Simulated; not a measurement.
# CH₆S₃Si: an energy map over two coordinates

A grid of calculations on CH6S3Si, SMILES [SiH3]CSSS, to see where the energy is lowest and how it rises around there.

Computed with an electronic-structure code. Level: RHF/def2-SVP.

### Step 1. Starting geometry

SMILES `[SiH3]CSSS`, 11 atoms, charge 0, spin multiplicity 1.

Atoms are counted from 1 here; the program's logs count them from 0.

Bond lengths: Si1–C2 1.905 Å, Si1–H6 1.503 Å, Si1–H7 1.507 Å, Si1–H8 1.501 Å, C2–S3 1.841 Å, C2–H9 1.110 Å, C2–H10 1.112 Å, S3–S4 2.073 Å, S4–S5 2.114 Å, S5–H11 1.370 Å. Angles: C2–Si1–H6 109.0°, C2–Si1–H7 109.5°, C2–Si1–H8 110.2°, H6–Si1–H7 109.3°, H6–Si1–H8 109.8°, H7–Si1–H8 109.1°, Si1–C2–S3 113.7°, Si1–C2–H9 113.1°, Si1–C2–H10 109.9°, S3–C2–H9 108.6°, S3–C2–H10 104.4°, H9–C2–H10 106.6°, C2–S3–S4 103.2°, S3–S4–S5 107.4°, S4–S5–H11 97.3°.

Geometry (Å):

```csv
atom,x (Å),y (Å),z (Å)
Si1,-1.4489,0.4284,0.8218
C2,0.2656,0.9598,0.1839
S3,1.6534,-0.0277,0.8824
S4,1.3640,-1.9033,0.0493
S5,2.1409,-1.8479,-1.9161
H6,-1.5056,0.6404,2.3083
H7,-2.5137,1.2641,0.1588
H8,-1.6934,-1.0183,0.5060
H9,0.3430,0.9444,-0.9237
H10,0.4811,2.0028,0.5028
H11,0.9789,-1.4998,-2.5529
```

This geometry comes from a loose relaxation at PBE in a small basis, which is not shown.

### Step 2. The minimum at this level

Input file input.yaml:

```yaml
crystal:
  periodic: [false, false, false]
  atoms:
    - { symbol: Si, position_ang: [-1.448937, 0.4284, 0.821753] }
    - { symbol: C, position_ang: [0.265647, 0.959767, 0.183936] }
    - { symbol: S, position_ang: [1.653365, -0.027706, 0.882391] }
    - { symbol: S, position_ang: [1.363988, -1.903288, 0.049293] }
    - { symbol: S, position_ang: [2.140924, -1.847946, -1.916101] }
    - { symbol: H, position_ang: [-1.505588, 0.640422, 2.308272] }
    - { symbol: H, position_ang: [-2.513668, 1.26414, 0.158815] }
    - { symbol: H, position_ang: [-1.693354, -1.018259, 0.505997] }
    - { symbol: H, position_ang: [0.342986, 0.944411, -0.923722] }
    - { symbol: H, position_ang: [0.481136, 2.002845, 0.502846] }
    - { symbol: H, position_ang: [0.978901, -1.499785, -2.552879] }
basis:
  gaussian: { orbitals: def2-SVP }
hamiltonian:
  xc: hf
output:
  forces: true
relax:
  f_tol: 0.003
  max_steps: 120
```

On the command line:

```sh
> dft run input.yaml --threads 1 --pin off --max-ram 2560MiB --backend cpu --events-out ev --progress --plain --runs-dir out
```

The log of the run:

```text
Warning: RAYON_NUM_THREADS=1 ignored (pool sized by the plan → 1); use --threads N
The last accepted step is kept in <dir> (removed where the run ends without a failure and the disk answers)
Engine: dft, aarch64-unknown-linux-gnu
Functional definition: HF
  exchange = exact_x
  correlation = 0
1194 factors; integrals over basis functions are off by at most 4.6e-4 eV
mean field evaluation 1: about -41423.7792 eV, gradient 2.2e1 eV
mean field evaluation 2: about -41423.8921 eV, gradient 2.2e1 eV
mean field evaluation 4: about -41425.7952 eV, gradient 3.1e0 eV
mean field evaluation 8: about -41425.8366 eV, gradient 1.7e-1 eV
mean field -41425.83685619 eV, -1522.3714250243 hartree, gradient 3.8e-5 eV, S^2 0.000000; 0 other end points of the search recorded, 0 dependent functions left out
the calculation of the forces begins
reference -41425.83685619 eV, -1522.3714250243 hartree; 37, 37 occupied and 79, 79 virtual orbitals, 1194 factors
relax step   1: F+E_penalty+E_count = -41425.83685619 eV  Δ(F+E_penalty+E_count) = +0.000e0 eV  max|allowed force component| = 9.425e-1 eV/Å  Δτ_max = 0.0000 Å  (36 SCF iters, accepted)
these checks for a lower state are left out or cut short: starts, cluster_reference, orbital_swaps, neighbouring_geometries, increment
1194 factors; integrals over basis functions are off by at most 4.3e-4 eV
mean field evaluation 16: about -41425.8947 eV, gradient 3.8e-4 eV
mean field -41425.89471999 eV, -1522.3735514796 hartree, gradient 3.2e-5 eV, S^2 0.000000; 0 other end points of the search recorded, 0 dependent functions left out
the calculation of the forces begins
reference -41425.89471999 eV, -1522.3735514796 hartree; 37, 37 occupied and 79, 79 virtual orbitals, 1194 factors
relax step   2: F+E_penalty+E_count = -41425.89471999 eV  Δ(F+E_penalty+E_count) = -5.786e-2 eV  max|allowed force component| = 2.940e-1 eV/Å  Δτ_max = 0.0660 Å  (34 SCF iters, accepted)
these checks for a lower state are left out or cut short: starts, cluster_reference, orbital_swaps, neighbouring_geometries, increment
1194 factors; integrals over basis functions are off by at most 4.2e-4 eV
mean field -41425.90386159 eV, -1522.3738874272 hartree, gradient 2.5e-5 eV, S^2 0.000000; 0 other end points of the search recorded, 0 dependent functions left out
the calculation of the forces begins
reference -41425.90386159 eV, -1522.3738874272 hartree; 37, 37 occupied and 79, 79 virtual orbitals, 1194 factors
relax step   3: F+E_penalty+E_count = -41425.90386159 eV  Δ(F+E_penalty+E_count) = -9.142e-3 eV  max|allowed force component| = 1.294e-1 eV/Å  Δτ_max = 0.0335 Å  (34 SCF iters, accepted)
these checks for a lower state are left out or cut short: starts, cluster_reference, orbital_swaps, neighbouring_geometries, increment
1194 factors; integrals over basis functions are off by at most 4.2e-4 eV
mean field evaluation 32: about -41425.9052 eV, gradient 1.4e-5 eV
mean field -41425.90515411 eV, -1522.3739349266 hartree, gradient 2.6e-5 eV, S^2 0.000000; 0 other end points of the search recorded, 0 dependent functions left out
the calculation of the forces begins
reference -41425.90515411 eV, -1522.3739349266 hartree; 37, 37 occupied and 79, 79 virtual orbitals, 1194 factors
relax step   4: F+E_penalty+E_count = -41425.90515411 eV  Δ(F+E_penalty+E_count) = -1.293e-3 eV  max|allowed force component| = 7.498e-2 eV/Å  Δτ_max = 0.0242 Å  (36 SCF iters, accepted)
these checks for a lower state are left out or cut short: starts, cluster_reference, orbital_swaps, neighbouring_geometries, increment
1194 factors; integrals over basis functions are off by at most 4.2e-4 eV
mean field -41425.90623571 eV, -1522.3739746746 hartree, gradient 2.6e-5 eV, S^2 0.000000; 0 other end points of the search recorded, 0 dependent functions left out
the calculation of the forces begins
reference -41425.90623571 eV, -1522.3739746746 hartree; 37, 37 occupied and 79, 79 virtual orbitals, 1194 factors
relax step   5: F+E_penalty+E_count = -41425.90623571 eV  Δ(F+E_penalty+E_count) = -1.082e-3 eV  max|allowed force component| = 5.085e-2 eV/Å  Δτ_max = 0.0672 Å  (34 SCF iters, accepted)
these checks for a lower state are left out or cut short: starts, cluster_reference, orbital_swaps, neighbouring_geometries, increment
1194 factors; integrals over basis functions are off by at most 4.2e-4 eV
mean field -41425.90681204 eV, -1522.3739958543 hartree, gradient 2.6e-5 eV, S^2 0.000000; 0 other end points of the search recorded, 0 dependent functions left out
the calculation of the forces begins
reference -41425.90681204 eV, -1522.3739958543 hartree; 37, 37 occupied and 79, 79 virtual orbitals, 1194 factors
relax step   6: F+E_penalty+E_count = -41425.90681204 eV  Δ(F+E_penalty+E_count) = -5.763e-4 eV  max|allowed force component| = 2.822e-2 eV/Å  Δτ_max = 0.0451 Å  (35 SCF iters, accepted)
these checks for a lower state are left out or cut short: starts, cluster_reference, orbital_swaps, neighbouring_geometries, increment
1194 factors; integrals over basis functions are off by at most 4.2e-4 eV
mean field -41425.90708908 eV, -1522.3740060352 hartree, gradient 1.8e-5 eV, S^2 0.000000; 0 other end points of the search recorded, 0 dependent functions left out
the calculation of the forces begins
reference -41425.90708908 eV, -1522.3740060352 hartree; 37, 37 occupied and 79, 79 virtual orbitals, 1194 factors
relax step   7: F+E_penalty+E_count = -41425.90708908 eV  Δ(F+E_penalty+E_count) = -2.770e-4 eV  max|allowed force component| = 1.397e-2 eV/Å  Δτ_max = 0.0175 Å  (29 SCF iters, accepted)
these checks for a lower state are left out or cut short: starts, cluster_reference, orbital_swaps, neighbouring_geometries, increment
1194 factors; integrals over basis functions are off by at most 4.2e-4 eV
mean field -41425.90715218 eV, -1522.3740083542 hartree, gradient 1.2e-5 eV, S^2 0.000000; 0 other end points of the search recorded, 0 dependent functions left out
the calculation of the forces begins
reference -41425.90715218 eV, -1522.3740083542 hartree; 37, 37 occupied and 79, 79 virtual orbitals, 1194 factors
relax step   8: F+E_penalty+E_count = -41425.90715218 eV  Δ(F+E_penalty+E_count) = -6.310e-5 eV  max|allowed force component| = 1.949e-2 eV/Å  Δτ_max = 0.0098 Å  (29 SCF iters, accepted)
these checks for a lower state are left out or cut short: starts, cluster_reference, orbital_swaps, neighbouring_geometries, increment
1194 factors; integrals over basis functions are off by at most 4.2e-4 eV
mean field evaluation 64: about -41425.9072 eV, gradient 1.3e-5 eV
mean field -41425.90719201 eV, -1522.3740098178 hartree, gradient 1.3e-5 eV, S^2 0.000000; 0 other end points of the search recorded, 0 dependent functions left out
the calculation of the forces begins
reference -41425.90719201 eV, -1522.3740098178 hartree; 37, 37 occupied and 79, 79 virtual orbitals, 1194 factors
relax step   9: F+E_penalty+E_count = -41425.90719201 eV  Δ(F+E_penalty+E_count) = -3.983e-5 eV  max|allowed force component| = 9.966e-3 eV/Å  Δτ_max = 0.0071 Å  (29 SCF iters, accepted)
these checks for a lower state are left out or cut short: starts, cluster_reference, orbital_swaps, neighbouring_geometries, increment
1194 factors; integrals over basis functions are off by at most 4.2e-4 eV
mean field -41425.90721814 eV, -1522.3740107784 hartree, gradient 2.5e-5 eV, S^2 0.000000; 0 other end points of the search recorded, 0 dependent functions left out
the calculation of the forces begins
reference -41425.90721814 eV, -1522.3740107784 hartree; 37, 37 occupied and 79, 79 virtual orbitals, 1194 factors
relax step  10: F+E_penalty+E_count = -41425.90721814 eV  Δ(F+E_penalty+E_count) = -2.614e-5 eV  max|allowed force component| = 3.131e-3 eV/Å  Δτ_max = 0.0051 Å  (28 SCF iters, accepted)
these checks for a lower state are left out or cut short: starts, cluster_reference, orbital_swaps, neighbouring_geometries, increment
1194 factors; integrals over basis functions are off by at most 4.2e-4 eV
mean field -41425.90722177 eV, -1522.3740109115 hartree, gradient 1.8e-5 eV, S^2 0.000000; 0 other end points of the search recorded, 0 dependent functions left out
the calculation of the forces begins
reference -41425.90722177 eV, -1522.3740109115 hartree; 37, 37 occupied and 79, 79 virtual orbitals, 1194 factors
relax step  11: F+E_penalty+E_count = -41425.90722177 eV  Δ(F+E_penalty+E_count) = -3.621e-6 eV  max|allowed force component| = 2.692e-3 eV/Å  Δτ_max = 0.0026 Å  (27 SCF iters, accepted)
1194 factors; integrals over basis functions are off by at most 4.2e-4 eV
mean field -41425.90722177 eV, -1522.3740109115 hartree, gradient 1.8e-5 eV, S^2 0.000000; 1 other end points of the search recorded, 0 dependent functions left out
the calculation of the forces begins
reference -41425.90722177 eV, -1522.3740109115 hartree; 37, 37 occupied and 79, 79 virtual orbitals, 1194 factors
Total energy: -41425.90722177 eV, -1522.3740109115 hartree
Atom 0 at    -1.485965     0.463810     0.875092 Å, force    -0.000550     0.000003     0.000412 eV/Å
Atom 1 at     0.222934     0.894390     0.163040 Å, force    -0.001122    -0.002692    -0.001747 eV/Å
Atom 2 at     1.613496    -0.079068     0.839687 Å, force     0.001232     0.000379     0.001307 eV/Å
Atom 3 at     1.370246    -1.937830    -0.030100 Å, force    -0.000648     0.000318    -0.000073 eV/Å
Atom 4 at     2.262016    -1.804832    -1.905348 Å, force     0.000329     0.000022    -0.000304 eV/Å
Atom 5 at    -1.482432     0.716578     2.333427 Å, force    -0.000000     0.000251     0.000036 eV/Å
Atom 6 at    -2.500900     1.333701     0.230260 Å, force    -0.000029     0.000104    -0.000260 eV/Å
Atom 7 at    -1.827104    -0.951219     0.617104 Å, force     0.000199    -0.000079     0.000159 eV/Å
Atom 8 at     0.249309     0.845778    -0.926172 Å, force    -0.000280     0.000672     0.000220 eV/Å
Atom 9 at     0.467182     1.925978     0.430291 Å, force     0.000926     0.000935     0.000407 eV/Å
Atom 10 at     1.176617    -1.464286    -2.606681 Å, force    -0.000058     0.000087    -0.000157 eV/Å
Dipole moment:    -0.323446     0.314304    -0.264643 e Å
```

Wall time 38 s (1 thread of Arm Neoverse V2, shared host); peak memory 0.26 GiB.

Step by step:

```csv
step,energy from step 1 (eV),largest force component (eV/Å)
1,0.0000,0.9425
2,-0.0579,0.2940
3,-0.0670,0.1294
4,-0.0683,0.0750
5,-0.0694,0.0509
6,-0.0700,0.0282
7,-0.0702,0.0140
8,-0.0703,0.0195
9,-0.0703,0.0100
10,-0.0704,0.0031
11,-0.0704,0.0027
```

Close pairs (by a distance rule), those that changed most:

```csv
bond,before (Å),after (Å),change (Å)
S5–H11,1.370,1.336,-0.034
S4–S5,2.114,2.081,-0.033
Si1–H7,1.507,1.484,-0.023
Si1–H6,1.503,1.480,-0.023
Si1–H8,1.501,1.478,-0.022
C2–H9,1.110,1.091,-0.020
C2–H10,1.112,1.093,-0.019
C2–S3,1.841,1.827,-0.014
```

### Step 3. Setting up the map

The axes are (1) angle S3–S4–S5 (carried through 180): 15 values from 87.7 to 272.3 °; (2) change of the bonds S4–S3, S4–S5, all alike: 15 values from −0.228 to 0.353 Å.

Nothing else is relaxed (all other coordinates rigid). Energies count from the relaxed molecule at the same level. Points are written as (first, second).

Of the runs on the grid, 3 are shown in the steps below; the others differ only in the two coordinates.

### Step 4. Point (100.9°, 0.021 Å)

Input file input.yaml:

```yaml
crystal:
  periodic: [false, false, false]
  atoms:
    - { symbol: Si, position_ang: [-1.431464, 0.5623, 0.828973] }
    - { symbol: C, position_ang: [0.274936, 0.937637, 0.08059] }
    - { symbol: S, position_ang: [1.65798, -0.033613, 0.775567] }
    - { symbol: S, position_ang: [1.370246, -1.93783, -0.0301] }
    - { symbol: S, position_ang: [2.291816, -1.718966, -1.906302] }
    - { symbol: H, position_ang: [-1.404996, 0.868304, 2.276836] }
    - { symbol: H, position_ang: [-2.440248, 1.424912, 0.164995] }
    - { symbol: H, position_ang: [-1.799021, -0.855297, 0.627577] }
    - { symbol: H, position_ang: [0.286469, 0.848662, -1.006328] }
    - { symbol: H, position_ang: [0.539464, 1.974078, 0.306579] }
    - { symbol: H, position_ang: [1.209532, -1.370591, -2.608602] }
basis:
  gaussian: { orbitals: def2-SVP }
hamiltonian:
  xc: hf
output:
  forces: true
```

On the command line:

```sh
> dft run input.yaml --threads 1 --pin off --max-ram 2560MiB --backend cpu --events-out ev --progress --plain --runs-dir out
```

The log of the run:

```text
Warning: RAYON_NUM_THREADS=1 ignored (pool sized by the plan → 1); use --threads N
[... 4 set-up lines as earlier in the session ...]
1108 factors; integrals over basis functions are off by at most 1.2e-3 eV
mean field evaluation 1: about -41423.8699 eV, gradient 2.2e1 eV
mean field evaluation 2: about -41423.8898 eV, gradient 2.2e1 eV
mean field evaluation 4: about -41425.8344 eV, gradient 3.1e0 eV
mean field evaluation 8: about -41425.8757 eV, gradient 2.4e-4 eV
mean field -41425.87568460 eV, -1522.3728519421 hartree, gradient 1.6e-5 eV, S^2 0.000000; 0 other end points of the search recorded, 0 dependent functions left out
the calculation of the forces begins
reference -41425.87568460 eV, -1522.3728519421 hartree; 37, 37 occupied and 79, 79 virtual orbitals, 1108 factors
Total energy: -41425.87568460 eV, -1522.3728519421 hartree
Atom 0 at    -1.431464     0.562300     0.828973 Å, force     0.009124     0.010490     0.003932 eV/Å
Atom 1 at     0.274936     0.937637     0.080590 Å, force    -0.000774    -0.062796    -0.012987 eV/Å
Atom 2 at     1.657980    -0.033613     0.775567 Å, force    -0.160231    -0.259713     0.183632 eV/Å
Atom 3 at     1.370246    -1.937830    -0.030100 Å, force     0.305361     0.626155    -0.338219 eV/Å
Atom 4 at     2.291816    -1.718966    -1.906302 Å, force    -0.150967    -0.292768     0.144092 eV/Å
Atom 5 at    -1.404996     0.868304     2.276836 Å, force    -0.002298    -0.000487    -0.000910 eV/Å
Atom 6 at    -2.440248     1.424912     0.164995 Å, force    -0.002652    -0.001149    -0.000750 eV/Å
Atom 7 at    -1.799021    -0.855297     0.627577 Å, force     0.002045    -0.002735    -0.001085 eV/Å
Atom 8 at     0.286469     0.848662    -1.006328 Å, force    -0.003583     0.006022    -0.004580 eV/Å
Atom 9 at     0.539464     1.974078     0.306579 Å, force     0.014252    -0.004165     0.009080 eV/Å
Atom 10 at     1.209532    -1.370591    -2.608602 Å, force    -0.010277    -0.018854     0.017797 eV/Å
Dipole moment:    -0.322713     0.304165    -0.263192 e Å
```

It took 2.6 s on 1 thread of Arm Neoverse V2, shared host; peak memory 0.24 GiB.

On the map this point reads 3.0 kJ/mol.

### Step 5. Point (153.6°, 0.228 Å)

Input file input.yaml:

```yaml
crystal:
  periodic: [false, false, false]
  atoms:
    - { symbol: Si, position_ang: [-1.964724, -0.286313, 1.367428] }
    - { symbol: C, position_ang: [-0.304599, 0.603125, 1.111231] }
    - { symbol: S, position_ang: [1.171845, -0.349163, 1.613618] }
    - { symbol: S, position_ang: [1.370246, -1.93783, -0.0301] }
    - { symbol: S, position_ang: [2.047034, -2.694854, -2.103544] }
    - { symbol: H, position_ang: [-2.140362, -0.582175, 2.806963] }
    - { symbol: H, position_ang: [-3.057485, 0.610438, 0.915405] }
    - { symbol: H, position_ang: [-2.018318, -1.543613, 0.591822] }
    - { symbol: H, position_ang: [-0.170455, 0.957274, 0.088477] }
    - { symbol: H, position_ang: [-0.277118, 1.490379, 1.749415] }
    - { symbol: H, position_ang: [0.925687, -2.424422, -2.778359] }
basis:
  gaussian: { orbitals: def2-SVP }
hamiltonian:
  xc: hf
output:
  forces: true
```

On the command line:

```sh
> dft run input.yaml --threads 1 --pin off --max-ram 2560MiB --backend cpu --events-out ev --progress --plain --runs-dir out
```

The log of the run:

```text
Warning: RAYON_NUM_THREADS=1 ignored (pool sized by the plan → 1); use --threads N
[... 4 set-up lines as earlier in the session ...]
1106 factors; integrals over basis functions are off by at most 1.2e-3 eV
mean field evaluation 1: about -41421.6184 eV, gradient 2.1e1 eV
mean field evaluation 2: about -41421.6356 eV, gradient 2.1e1 eV
mean field evaluation 4: about -41423.5604 eV, gradient 3.1e0 eV
mean field evaluation 8: about -41423.6247 eV, gradient 2.8e-1 eV
mean field -41423.62775391 eV, -1522.2902420128 hartree, gradient 2.6e-5 eV, S^2 0.000000; 0 other end points of the search recorded, 0 dependent functions left out
the calculation of the forces begins
reference -41423.62775391 eV, -1522.2902420128 hartree; 37, 37 occupied and 79, 79 virtual orbitals, 1106 factors
Total energy: -41423.62775391 eV, -1522.2902420128 hartree
Atom 0 at    -1.964724    -0.286313     1.367428 Å, force    -0.023366    -0.141609    -0.094429 eV/Å
Atom 1 at    -0.304599     0.603125     1.111231 Å, force     0.027823     0.059767     0.082120 eV/Å
Atom 2 at     1.171845    -0.349163     1.613618 Å, force     0.734752    -0.378476    -2.284630 eV/Å
Atom 3 at     1.370246    -1.937830    -0.030100 Å, force    -0.789535    -1.477134     0.836302 eV/Å
Atom 4 at     2.047034    -2.694854    -2.103544 Å, force     0.069126     1.706453     1.269924 eV/Å
Atom 5 at    -2.140362    -0.582175     2.806963 Å, force     0.012092     0.014523     0.013536 eV/Å
Atom 6 at    -3.057485     0.610438     0.915405 Å, force     0.014540     0.025433     0.016792 eV/Å
Atom 7 at    -2.018318    -1.543613     0.591822 Å, force    -0.008570     0.024502     0.014865 eV/Å
Atom 8 at    -0.170455     0.957274     0.088477 Å, force     0.003708    -0.020808     0.054956 eV/Å
Atom 9 at    -0.277118     1.490379     1.749415 Å, force     0.002889     0.054364    -0.031832 eV/Å
Atom 10 at     0.925687    -2.424422    -2.778359 Å, force    -0.043459     0.132985     0.122395 eV/Å
Dipole moment:    -0.383440     0.410332    -0.189654 e Å
```

It took 3.1 s on 1 thread of Arm Neoverse V2, shared host; peak memory 0.23 GiB.

That is 220 kJ/mol from the zero.

(Part 1 of 2 ends here.)
